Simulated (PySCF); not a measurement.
# Rb₂: NMR shieldings, spin-spin couplings, relativistic core levels

Wanted: NMR shieldings, spin-spin couplings, relativistic core levels for Rb₂ (`[Rb][Rb]`).

Programs: PySCF 2.14.0, with routines of our own; each step states its level. All values are computed. Atoms count from 0.

## 1. The starting structure

2 atoms, charge 0, multiplicity 1; geometry from: GFN2-xTB.

## 2. Optimising the geometry at PBE0-D3(BJ)/def2-SVP

The job: settings as JSON, then the geometry in Å.

```
{"job": {"xc": "PBE0", "basis": "def2-SVP", "d3": "d3bj", "grid": 1, "maxiter": 30, "shake": 0.01, "kind": "geom"}, "charge": 0, "multiplicity": 1}
Rb     1.913130    -0.028000     0.000810
Rb    -1.895640    -0.000810    -0.012930
```

Run with:

```sh
> OMP_NUM_THREADS=1 python heavy_run.py task.json out
```

One launch serves the whole session: the jobs run in the order shown.

Output:

```text
step   0  E = -48.17738884  max force = 0.006391
step   1  E = -48.17863174  max force = 0.004471
step   2  E = -48.17975889  max force = 0.002003
step   3  E = -48.18010013  max force = 0.000388
step   4  E = -48.18011706  max force = 0.000046
step   5  E = -48.18011758  max force = 0.000006
optimisation converged
```

It took 4.3 s on 1 thread of Arm Neoverse V2, shared host; peak memory 0.25 GiB.

Along the way:

```tsv
step	energy from step 0 (eV)	largest force component (eV/Å)
0	0.0000	0.3286
1	-0.0338	0.2299
2	-0.0645	0.1030
3	-0.0738	0.0200
4	-0.0742	0.0024
5	-0.0743	0.0003
```

The bond:

```tsv
bond	before (Å)	after (Å)	change (Å)
Rb0–Rb1	3.809	4.304	+0.495
```

The final coordinates are the input of the step that follows.

```tsv
at the end point	value
point group (found at 0.08 Å tolerance)	Dinfh
rotational constants (GHz, main isotopes)	0.643, 0.643
dipole moment (D)	0.00
```

## 3. NMR shieldings: PBE0/pcJ-2 Rb:dyall-v3z (triple-zeta basis), spin–orbit

The job: settings as JSON, then the geometry in Å.

```
{"job": {"kind": "hnmr", "xc": "PBE0", "basis": {"default": "pcJ-2", "Rb": "dyall-v3z"}, "rel": "so"}, "charge": 0, "multiplicity": 1}
Rb     2.160795    -0.037566     0.003012
Rb    -2.142672     0.008159    -0.015432
```

With the program's defaults for keys left out, this is: PBE0/pcJ-2 Rb:dyall-v3z GIAO NMR shielding, X2C with spin-orbit coupling, screened-nuclear two-electron part, Gaussian nuclei, gas phase.

Output:

```text
spin-free SCF
coarse grid: 16176 points
cycle   1  E = -5961.4694109200  dE = -2.251e-01  |g| = 5.761e-01  |ddm| = 1.348e+00
cycle   2  E = -5961.4698635252  dE = -4.526e-04  |g| = 9.776e-02  |ddm| = 2.415e-01
cycle   3  E = -5961.4702756946  dE = -4.122e-04  |g| = 8.510e-02  |ddm| = 1.300e-01
cycle   4  E = -5961.4717658426  dE = -1.490e-03  |g| = 5.249e-03  |ddm| = 6.852e-02
cycle   5  E = -5961.4717674278  dE = -1.585e-06  |g| = 1.049e-03  |ddm| = 7.470e-03
final grid: 28088 points
cycle   6  E = -5961.4713115814  dE = -1.563e-05  |g| = 2.466e-02  |ddm| = 9.019e-03
cycle   7  E = -5961.4713116149  dE = -3.354e-08  |g| = 9.901e-04  |ddm| = 2.599e-03
cycle   8  E = -5961.4713116203  dE = -5.374e-09  |g| = 9.719e-04  |ddm| = 2.026e-03
cycle   9  E = -5961.4713118196  dE = -1.993e-07  |g| = 1.098e-05  |ddm| = 6.773e-04
cycle  10  E = -5961.4713118199  dE = -3.629e-10  |g| = 5.221e-06  |ddm| = 2.950e-04
converged SCF energy = -5961.4713118199
two-component SCF
cycle   1  E = -5961.2775017172  dE = -5.961e+03  |FDS-SDF| = 4.632e+01
cycle   2  E = -5961.7004116349  dE = -4.229e-01  |FDS-SDF| = 1.646e-01
cycle   3  E = -5961.7006243450  dE = -2.127e-04  |FDS-SDF| = 5.119e-03
cycle   4  E = -5961.7006257359  dE = -1.391e-06  |FDS-SDF| = 2.328e-03
cycle   5  E = -5961.7006258841  dE = -1.482e-07  |FDS-SDF| = 4.345e-04
cycle   6  E = -5961.7006258922  dE = -8.145e-09  |FDS-SDF| = 2.873e-05
converged, E = -5961.7006258922

Field gradients (au) and densities at the nuclei (bohr^-3)
atom        Vxx        Vyy        Vzz        centre      nuclear mean
  0 Rb     0.0277     0.0277    -0.0554      54805.980      53759.108
  1 Rb     0.0277     0.0277    -0.0554      54805.980      53759.108
without picture change
  0 Rb                          -0.0551                     99827.223
  1 Rb                          -0.0551                     99827.223

Core orbital energies (eV)
atom   shell        mean    spread
  0 Rb 1s       -15082.039   0.000
  0 Rb 2s        -2031.277   0.000
  0 Rb 3s         -308.633   0.000
  0 Rb 4s          -34.488   0.000
  0 Rb 2p1/2     -1840.412   0.000
  0 Rb 2p3/2     -1779.738   0.001
  0 Rb 3p1/2      -239.873   0.000
  0 Rb 3p3/2      -230.604   0.003
  0 Rb 4p1/2       -17.997   0.000
  0 Rb 4p3/2       -17.085   0.011
  0 Rb 3d3/2      -110.350   0.003
  0 Rb 3d5/2      -108.812   0.003
  1 Rb 1s       -15082.039   0.000
  1 Rb 2s        -2031.277   0.000
  1 Rb 3s         -308.633   0.000
  1 Rb 4s          -34.488   0.000
  1 Rb 2p1/2     -1840.412   0.000
  1 Rb 2p3/2     -1779.738   0.001
  1 Rb 3p1/2      -239.873   0.000
  1 Rb 3p3/2      -230.604   0.003
  1 Rb 4p1/2       -17.997   0.000
  1 Rb 4p3/2       -17.085   0.011
  1 Rb 3d3/2      -110.350   0.003
  1 Rb 3d5/2      -108.812   0.003

vertical triplet (scalar unrestricted SCF): 0.584 eV

Shielding tensors (ppm)
atom      isotropic    diamagn.    paramagn.     s11        s22        s33       span
  0 Rb     3624.75     3204.11      420.64    3561.35    3561.35    3751.54     190.20
  1 Rb     3624.75     3204.11      420.64    3561.35    3561.35    3751.54     190.19
```

Wall time 3 min (1 thread of Arm Neoverse V2, shared host); peak memory 1.3 GiB.

In short:

```tsv
quantity	value
energy from spin-orbit coupling	-0.2293 Eh
```

Orbitals, density, ELF and potential are computed afterwards from the orbital file.

Frontier orbitals at PBE0/dyall-v3z, with the share of their density that lies nearest to each atom:

```tsv
orbital	energy (eV)	lies on
HOMO	-2.80	Rb0, Rb1 about 50 % each
LUMO	-1.19	Rb0, Rb1 about 50 % each
```

ELF in a plane through or near 2 of the atoms.

Ten even steps from ' ' (0.00) to '@' (0.84):
```
              ....::--++######**++--::....              
                  ..--++%%@@@@%%++--..                  
                    ..--%%@@@@%%--..                    
                      ..**@@@@**..                      
            ..::..      ++%%@@++..    ..::..            
        ..--++****--..  ::####::  ..--**##++--..        
        --**%%@@@@%%==....++++....==##@@@@%%**--        
      ..**@@@@####@@##--..----..--%%@@####@@@@**..      
      ::%%@@##==--%%@@++..::::..++@@%%====**@@%%::      
      ::%%@@==##%%++@@**..::::..**@@++####==@@%%::      
      ::%%@@==##%%++@@**..::::..**@@++####==@@%%::      
      ::%%@@##==--%%@@++..::::..++@@%%--==**@@%%::      
      ..**@@@@####@@##--..----..--%%@@##**@@@@**..      
        --**%%@@@@%%==....++++....==##@@@@%%**--        
        ..--++##**--..  ::####::  ..--****++--..        
            ..::..      ++%%@@++..    ..::..            
                      ..**@@@@**..      ..              
                    ..--%%@@@@%%--..                    
                  ..--++%%@@@@%%++--..                  
              ....::--++######**++--::....              
```
The map spans 9.5 Å across and 5.2 Å up, centred on the molecule. Atoms in the plane (x, y in Å): Rb0 (2.2, 0.0), Rb1 (-2.2, 0.0).

On the surface of density 0.002 e/bohr³ the electrostatic potential runs from -0.34 to 2.28 V.

## 4. Spin-spin couplings: PBE0/pcJ-2 Rb:dyall-v3z (triple-zeta basis), spin–orbit

The job: settings as JSON, then the geometry in Å.

```
{"job": {"kind": "hj", "xc": "PBE0", "basis": {"default": "pcJ-2", "Rb": "dyall-v3z"}, "rel": "so", "atoms": [0]}, "charge": 0, "multiplicity": 1}
Rb     2.160795    -0.037566     0.003012
Rb    -2.142672     0.008159    -0.015432
```

With the program's defaults for keys left out, this is: PBE0/pcJ-2 Rb:dyall-v3z indirect spin-spin coupling, X2C with spin-orbit coupling, screened-nuclear two-electron part, Gaussian nuclei, gas phase.

Output:

```text
spin-free SCF
coarse grid: 16176 points
cycle   1  E = -5961.4694109200  dE = -2.251e-01  |g| = 5.761e-01  |ddm| = 1.348e+00
cycle   2  E = -5961.4698635252  dE = -4.526e-04  |g| = 9.776e-02  |ddm| = 2.415e-01
cycle   3  E = -5961.4702756946  dE = -4.122e-04  |g| = 8.510e-02  |ddm| = 1.300e-01
cycle   4  E = -5961.4717658426  dE = -1.490e-03  |g| = 5.249e-03  |ddm| = 6.852e-02
cycle   5  E = -5961.4717674278  dE = -1.585e-06  |g| = 1.049e-03  |ddm| = 7.470e-03
final grid: 28088 points
cycle   6  E = -5961.4713115814  dE = -1.563e-05  |g| = 2.466e-02  |ddm| = 9.019e-03
cycle   7  E = -5961.4713116149  dE = -3.354e-08  |g| = 9.901e-04  |ddm| = 2.599e-03
cycle   8  E = -5961.4713116203  dE = -5.374e-09  |g| = 9.719e-04  |ddm| = 2.026e-03
cycle   9  E = -5961.4713118196  dE = -1.993e-07  |g| = 1.098e-05  |ddm| = 6.773e-04
cycle  10  E = -5961.4713118199  dE = -3.629e-10  |g| = 5.221e-06  |ddm| = 2.950e-04
converged SCF energy = -5961.4713118199
two-component SCF
cycle   1  E = -5961.2775017172  dE = -5.961e+03  |FDS-SDF| = 4.632e+01
cycle   2  E = -5961.7004116349  dE = -4.229e-01  |FDS-SDF| = 1.646e-01
cycle   3  E = -5961.7006243450  dE = -2.127e-04  |FDS-SDF| = 5.119e-03
cycle   4  E = -5961.7006257359  dE = -1.391e-06  |FDS-SDF| = 2.328e-03
cycle   5  E = -5961.7006258841  dE = -1.482e-07  |FDS-SDF| = 4.345e-04
cycle   6  E = -5961.7006258922  dE = -8.145e-09  |FDS-SDF| = 2.873e-05
converged, E = -5961.7006258922

Indirect spin-spin couplings
  i        j     bonds      J/Hz   K/1e19 T2/J   anisotropy/Hz
  0  85Rb   1  85Rb   1     4116.35    36504.63       -92.2
```

Run time: 2.7 min. Hardware: 1 thread of Arm Neoverse V2, shared host; peak memory 1.1 GiB.

From this job:

```tsv
quantity	value
energy from spin-orbit coupling	-0.2293 Eh
```

## 5. Relativistic core levels: PBE0/pcJ-2 Rb:dyall-v3z (triple-zeta basis), spin–orbit

The job: settings as JSON, then the geometry in Å.

```
{"job": {"kind": "hxps", "xc": "PBE0", "basis": {"default": "pcJ-2", "Rb": "dyall-v3z"}, "rel": "so", "holes": [[0, "3d"]]}, "charge": 0, "multiplicity": 1}
Rb     2.160795    -0.037566     0.003012
Rb    -2.142672     0.008159    -0.015432
```

With the program's defaults for keys left out, this is: PBE0/pcJ-2 Rb:dyall-v3z core ionisation, delta-SCF with one localised hole, X2C with spin-orbit coupling, screened-nuclear two-electron part, Gaussian nuclei, gas phase.

Output:

```text
spin-free SCF
coarse grid: 16176 points
cycle   1  E = -5961.4694109200  dE = -2.251e-01  |g| = 5.761e-01  |ddm| = 1.348e+00
cycle   2  E = -5961.4698635252  dE = -4.526e-04  |g| = 9.776e-02  |ddm| = 2.415e-01
cycle   3  E = -5961.4702756946  dE = -4.122e-04  |g| = 8.510e-02  |ddm| = 1.300e-01
cycle   4  E = -5961.4717658426  dE = -1.490e-03  |g| = 5.249e-03  |ddm| = 6.852e-02
cycle   5  E = -5961.4717674278  dE = -1.585e-06  |g| = 1.049e-03  |ddm| = 7.470e-03
final grid: 28088 points
cycle   6  E = -5961.4713115814  dE = -1.563e-05  |g| = 2.466e-02  |ddm| = 9.019e-03
cycle   7  E = -5961.4713116149  dE = -3.354e-08  |g| = 9.901e-04  |ddm| = 2.599e-03
cycle   8  E = -5961.4713116203  dE = -5.374e-09  |g| = 9.719e-04  |ddm| = 2.026e-03
cycle   9  E = -5961.4713118196  dE = -1.993e-07  |g| = 1.098e-05  |ddm| = 6.773e-04
cycle  10  E = -5961.4713118199  dE = -3.629e-10  |g| = 5.221e-06  |ddm| = 2.950e-04
converged SCF energy = -5961.4713118199
two-component SCF
cycle   1  E = -5961.2775017172  dE = -5.961e+03  |FDS-SDF| = 4.632e+01
cycle   2  E = -5961.7004116349  dE = -4.229e-01  |FDS-SDF| = 1.646e-01
cycle   3  E = -5961.7006243450  dE = -2.127e-04  |FDS-SDF| = 5.119e-03
cycle   4  E = -5961.7006257359  dE = -1.391e-06  |FDS-SDF| = 2.328e-03
cycle   5  E = -5961.7006258841  dE = -1.482e-07  |FDS-SDF| = 4.345e-04
cycle   6  E = -5961.7006258922  dE = -8.145e-09  |FDS-SDF| = 2.873e-05
converged, E = -5961.7006258922

Field gradients (au) and densities at the nuclei (bohr^-3)
atom        Vxx        Vyy        Vzz        centre      nuclear mean
  0 Rb     0.0277     0.0277    -0.0554      54805.980      53759.108
  1 Rb     0.0277     0.0277    -0.0554      54805.980      53759.108
without picture change
  0 Rb                          -0.0551                     99827.223
  1 Rb                          -0.0551                     99827.223

Core orbital energies (eV)
atom   shell        mean    spread
  0 Rb 1s       -15082.039   0.000
  0 Rb 2s        -2031.277   0.000
  0 Rb 3s         -308.633   0.000
  0 Rb 4s          -34.488   0.000
  0 Rb 2p1/2     -1840.412   0.000
  0 Rb 2p3/2     -1779.738   0.001
  0 Rb 3p1/2      -239.873   0.000
  0 Rb 3p3/2      -230.604   0.003
  0 Rb 4p1/2       -17.997   0.000
  0 Rb 4p3/2       -17.085   0.011
  0 Rb 3d3/2      -110.350   0.003
  0 Rb 3d5/2      -108.812   0.003
  1 Rb 1s       -15082.039   0.000
  1 Rb 2s        -2031.277   0.000
  1 Rb 3s         -308.633   0.000
  1 Rb 4s          -34.488   0.000
  1 Rb 2p1/2     -1840.412   0.000
  1 Rb 2p3/2     -1779.738   0.001
  1 Rb 3p1/2      -239.873   0.000
  1 Rb 3p3/2      -230.604   0.003
  1 Rb 4p1/2       -17.997   0.000
  1 Rb 4p3/2       -17.085   0.011
  1 Rb 3d3/2      -110.350   0.003
  1 Rb 3d5/2      -108.812   0.003

hole in 3d5/2 of atom 0
cycle   1  E = -5957.0610692258  dE = -5.957e+03  |FDS-SDF| = 2.434e+00
cycle   2  E = -5957.2944765287  dE = -2.334e-01  |FDS-SDF| = 2.065e+00
cycle   3  E = -5957.4627385050  dE = -1.683e-01  |FDS-SDF| = 1.177e-01
cycle   4  E = -5957.4648456254  dE = -2.107e-03  |FDS-SDF| = 2.330e-02
cycle   5  E = -5957.4649486765  dE = -1.031e-04  |FDS-SDF| = 1.009e-02
cycle   6  E = -5957.4649771491  dE = -2.847e-05  |FDS-SDF| = 1.839e-03
cycle   7  E = -5957.4649839510  dE = -6.802e-06  |FDS-SDF| = 1.791e-03
cycle   8  E = -5957.4650266749  dE = -4.272e-05  |FDS-SDF| = 6.156e-03
cycle   9  E = -5957.4649817072  dE =  4.497e-05  |FDS-SDF| = 6.363e-04
cycle  10  E = -5957.4649829212  dE = -1.214e-06  |FDS-SDF| = 1.080e-03
cycle  11  E = -5957.4649815162  dE =  1.405e-06  |FDS-SDF| = 2.947e-04
cycle  12  E = -5957.4649822343  dE = -7.180e-07  |FDS-SDF| = 7.444e-04
cycle  13  E = -5957.4649816466  dE =  5.876e-07  |FDS-SDF| = 2.839e-04
cycle  14  E = -5957.4649816592  dE = -1.259e-08  |FDS-SDF| = 1.051e-04
converged, E = -5957.4649816592

Core binding energies (eV)
atom   line    delta-SCF   -orbital   splitting
  0 Rb 3d5/2     115.257     108.81     1.538
```

Wall time 1.9 min (1 thread of Arm Neoverse V2, shared host); peak memory 1.2 GiB.

Key values:

```tsv
quantity	value
energy from spin-orbit coupling	-0.2293 Eh
```

## 6. Summary of results

```
                                                                                         quantity                                        value
                                                                                      point group                                        Dinfh
                                                             rotational constants (main isotopes)                               0.64, 0.64 GHz
energy from spin-orbit coupling (step 3, PBE0/pcJ-2 Rb:dyall-v3z (triple-zeta basis), spin–orbit)                                   -0.2293 Eh
                     shieldings (step 3, PBE0/pcJ-2 Rb:dyall-v3z (triple-zeta basis), spin–orbit)                   Rb0 3624.7, Rb1 3624.7 ppm
                                                            surface potential, least and greatest                           -0.34 V and 2.28 V
energy from spin-orbit coupling (step 4, PBE0/pcJ-2 Rb:dyall-v3z (triple-zeta basis), spin–orbit)                                   -0.2293 Eh
       largest reduced coupling (step 4, PBE0/pcJ-2 Rb:dyall-v3z (triple-zeta basis), spin–orbit)  Rb0–Rb1: J = 4116.3 Hz, K = 36505·10¹⁹ T²/J
       Rb0 3d5/2 binding energy (step 5, PBE0/pcJ-2 Rb:dyall-v3z (triple-zeta basis), spin–orbit)                     115.3 eV, 3d3/2 116.8 eV
energy from spin-orbit coupling (step 5, PBE0/pcJ-2 Rb:dyall-v3z (triple-zeta basis), spin–orbit)                                   -0.2293 Eh
```

What this shows: The optimisation took 5 steps and gained 0.074 eV; among the close pairs (by a distance rule), Rb0–Rb1 changed most, from 3.809 to 4.304 Å.
